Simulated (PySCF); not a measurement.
# CH4OSZn (SMILES C[S][Zn][OH]) at 5 levels

Aim: a comparison of 5 runs (HF/3-21G, B3LYP/6-31G*, B3LYP/pcseg-1, PBE0/def2-SVP, PBE0/pcseg-1) of CH4OSZn. Input form: a Python script.

Program for the calculation: PySCF 2.14.0.

## (1) The molecule

CH4OSZn: 8 atoms, total charge 0, spin state singlet. SMILES: `C[S][Zn][OH]`. Geometry: a GFN2-xTB relaxation, a rough one for these elements and not checked as a minimum.

Bond lengths: C1–S2 1.824 Å, S2–Zn3 2.235 Å, Zn3–O4 1.743 Å, C1–H5 1.086 Å, C1–H6 1.086 Å, C1–H7 1.086 Å, O4–H8 0.954 Å. Angles: C1–S2–Zn3 95.0°, S2–Zn3–O4 127.3°, S2–C1–H5 105.6°, S2–C1–H6 109.9°, S2–C1–H7 110.4°, Zn3–O4–H8 127.1°, H5–C1–H6 109.9°, H5–C1–H7 110.0°, H6–C1–H7 110.9°.

## (2) Energy and forces at HF/3-21G (run 1)

input.xyz

```xyz
8

C      0.107800     1.229860     0.557710
S     -1.497340     0.419140     0.863850
Zn    -0.960790    -1.478590    -0.186990
O      0.455020    -1.784360    -1.155650
H     -0.041450     2.276400     0.805750
H      0.867460     0.801340     1.204820
H      0.387770     1.132130    -0.486920
H      0.681530    -2.595920    -1.602580
```

input.py

```python
import pyscf.grad
from pyscf import gto, scf

mol = gto.Mole()
mol.atom = 'input.xyz'
mol.spin = 0
mol.verbose = 4
mol.max_memory = 1860
mol.basis = '3-21g'
mol.charge = 0
mol.build()

myscf = scf.RHF(mol)
myscf.conv_tol = 1e-10
myscf.kernel()
if not myscf.converged:
    myscf = myscf.newton().run(myscf.mo_coeff, myscf.mo_occ)

e_tot = myscf.e_tot
print('Final energy', e_tot)
grad = myscf.Gradients().kernel()
myscf.analyze()
```

Launch:

```console
$ OMP_NUM_THREADS=1 python input.py
```

What it wrote:

```text
PySCF version 2.14.0

[... 67 lines left out ...]
Final energy -2279.0190902323734
[... 22 lines left out ...]
MO #3   energy= -44.180910814748   occ= 2
[... 8 lines left out ...]
MO #12  energy= -6.5322297524862   occ= 2
[... 8 lines left out ...]
MO #21  energy= -0.730542224280327 occ= 2
[... 8 lines left out ...]
MO #30  energy= -0.447701227408598 occ= 2
[... 8 lines left out ...]
MO #39  energy= 0.256587200063489  occ= 0
[... 8 lines left out ...]
MO #48  energy= 0.814612982029903  occ= 0
[... 8 lines left out ...]
MO #57  energy= 1.85084619191017   occ= 0
[... 8 lines left out ...]
MO #66  energy= 4.46230374924465   occ= 0
[... 77 lines left out ...]
Dipole moment(X, Y, Z, Debye): -0.32755, -4.46104, -1.26483
```

Run time: 5.4 s. Hardware: 1 thread of Intel Xeon at 2.70GHz, shared host; peak memory 0.14 GiB.

## (3) Energy and forces at B3LYP/6-31G(d) (Cartesian functions) (run 2)

calc.py

```python
# C[S][Zn][OH]
import pyscf.grad
from pyscf import gto, dft

mol = gto.Mole()
mol.atom = '''
C        0.107800       1.229860       0.557710
S       -1.497340       0.419140       0.863850
Zn      -0.960790      -1.478590      -0.186990
O        0.455020      -1.784360      -1.155650
H       -0.041450       2.276400       0.805750
H        0.867460       0.801340       1.204820
H        0.387770       1.132130      -0.486920
H        0.681530      -2.595920      -1.602580
'''
mol.basis = '6-31g*'
mol.charge = 0
mol.max_memory = 1860
mol.cart = True
mol.verbose = 4
mol.build()

mf = dft.RKS(mol, xc='b3lyp')
mf.conv_tol = 1e-10
mf.grids.level = 5
mf.kernel()
if not mf.converged:
    mf = mf.newton().run(mf.mo_coeff, mf.mo_occ)

etot = mf.e_tot
print('Final energy', etot)
grad = mf.Gradients().kernel()
dip = mf.dip_moment()
pop, q = mf.mulliken_pop()
```

Launch:

```console
$ OMP_NUM_THREADS=1 python calc.py
```

What it wrote:

```text
PySCF version 2.14.0

[... 81 lines left out ...]
converged SCF energy = -2293.07077503646
Final energy -2293.0707750364572
[... 12 lines left out ...]
Dipole moment(X, Y, Z, Debye):  0.16413, -2.75779, -0.92596
[... 105 lines left out ...]
charge of    7H =      0.40376
```

It took 62 s on 1 thread of Intel Xeon at 2.70GHz, shared host; peak memory 0.94 GiB.

Run 3 isn't shown in full; the table further down has it.

## (4) Energy and gradient at PBE0/def2-SVP (run 4)

calc.py

```python
from pyscf import gto, dft

mol = gto.Mole()
mol.atom = [
    ('C', (0.107800, 1.229860, 0.557710)),
    ('S', (-1.497340, 0.419140, 0.863850)),
    ('Zn', (-0.960790, -1.478590, -0.186990)),
    ('O', (0.455020, -1.784360, -1.155650)),
    ('H', (-0.041450, 2.276400, 0.805750)),
    ('H', (0.867460, 0.801340, 1.204820)),
    ('H', (0.387770, 1.132130, -0.486920)),
    ('H', (0.681530, -2.595920, -1.602580)),
]
mol.basis = 'def2-svp'
mol.max_memory = 1860
mol.verbose = 3
mol.charge = 0
mol.build()

mf = dft.RKS(mol)
mf.xc = 'pbe0'
mf.grids.level = 5
mf.conv_tol = 1e-10
mf.kernel()
if not mf.converged:
    mf = mf.newton().run(mf.mo_coeff, mf.mo_occ)

etot = mf.e_tot
print(f'total energy: {etot:.8f} hartree')
grad = mf.nuc_grad_method().kernel()
dip = mf.dip_moment()
pop, q = mf.mulliken_pop()
```

Launch:

```console
$ OMP_NUM_THREADS=1 python calc.py
```

What it wrote:

```text
converged SCF energy = -2292.35391180686
total energy: -2292.35391181 hartree
[... 8 lines left out ...]
Dipole moment(X, Y, Z, Debye): -0.26734, -2.99598, -0.78436
[... 106 lines left out ...]
charge of    7H =      0.17318
```

It took 54 s on 1 thread of Intel Xeon at 2.70GHz, shared host; peak memory 0.96 GiB.

## (5) Energy and gradient at PBE0/pcseg-1 (run 5)

job.py

```python
import pyscf.grad
from pyscf import gto, dft

mol = gto.M(
    atom='''
C      0.203712     2.324099     1.053919
S     -2.829563     0.792060     1.632440
Zn    -1.815630    -2.794130    -0.353360
O      0.859863    -3.371952    -2.183862
H     -0.078329     4.301773     1.522647
H      1.639262     1.514313     2.276780
H      0.732779     2.139416    -0.920145
H      1.287905    -4.905578    -3.028437
''',
    max_memory=1860,
    verbose=4,
    charge=0,
    unit='bohr',
    basis='pcseg-1',
)

mf = dft.RKS(mol)
mf.xc = 'pbe0'
mf.grids.level = 5
mf.conv_tol = 1e-10
mf.kernel()
if not mf.converged:
    mf = mf.newton().run(mf.mo_coeff, mf.mo_occ)

e_final = mf.e_tot
print('E(%s) = %.9f' % ('PBE0', e_final))
grad = mf.Gradients().kernel()
mf.analyze()
```

Launch:

```console
$ OMP_NUM_THREADS=1 python job.py
```

What it wrote:

```text
PySCF version 2.14.0

[... 105 lines left out ...]
MO #6   energy= -37.2530680575228  occ= 2
[... 12 lines left out ...]
MO #19  energy= -0.629568442630686 occ= 2
[... 12 lines left out ...]
MO #32  energy= -0.234365200852485 occ= 2
[... 12 lines left out ...]
MO #45  energy= 0.357952357916303  occ= 0
[... 12 lines left out ...]
MO #58  energy= 0.790911770716466  occ= 0
[... 12 lines left out ...]
MO #71  energy= 1.74194833995197   occ= 0
[... 12 lines left out ...]
MO #84  energy= 2.69070299158086   occ= 0
[... 12 lines left out ...]
MO #97  energy= 5.68160893654087   occ= 0
[... 108 lines left out ...]
Dipole moment(X, Y, Z, Debye): -0.17616, -3.09503, -0.85242
```

Run time: 61 s. Hardware: 1 thread of Intel Xeon at 2.70GHz, shared host; peak memory 0.96 GiB.

## (6) All runs side by side

```
run                               level  Cartesian functions  integration grid   energy (Eh)  dipole moment (D)  HOMO energy (eV)  LUMO energy (eV)  wall time
  1                            HF/3-21G                   no                 –  -2279.019090               4.65             -8.96              0.19      5.4 s
  2  B3LYP/6-31G* (Cartesian functions)                  yes                 5  -2293.070775               2.91             -6.00             -2.31       62 s
  3                       B3LYP/pcseg-1                   no                 5  -2293.181875               3.05             -6.13             -2.29       82 s
  4                       PBE0/def2-SVP                   no                 5  -2292.353912               3.11             -6.10             -1.87       54 s
  5                        PBE0/pcseg-1                   no                 5  -2292.584828               3.22             -6.38             -2.00       61 s
```

## (7) Outcome

```
                       quantity           value
            run 5: total energy  -2292.58483 Eh
           run 5: dipole moment          3.22 D
             run 5: HOMO energy        -6.38 eV
             run 5: LUMO energy        -2.00 eV
           run 5: HOMO–LUMO gap         4.38 eV
run 5: largest force on an atom      1.863 eV/Å
```

The dipole moment (its size) runs from 2.91 D (B3LYP/6-31G*) to 4.65 D (HF/3-21G). The two ends differ in method and basis. The HOMO–LUMO gap runs from 3.69 eV (B3LYP/6-31G*) to 9.15 eV (HF/3-21G). Totals of different functionals can't be ranked against each other. All runs together took 4.4 min, the longest 82 s.
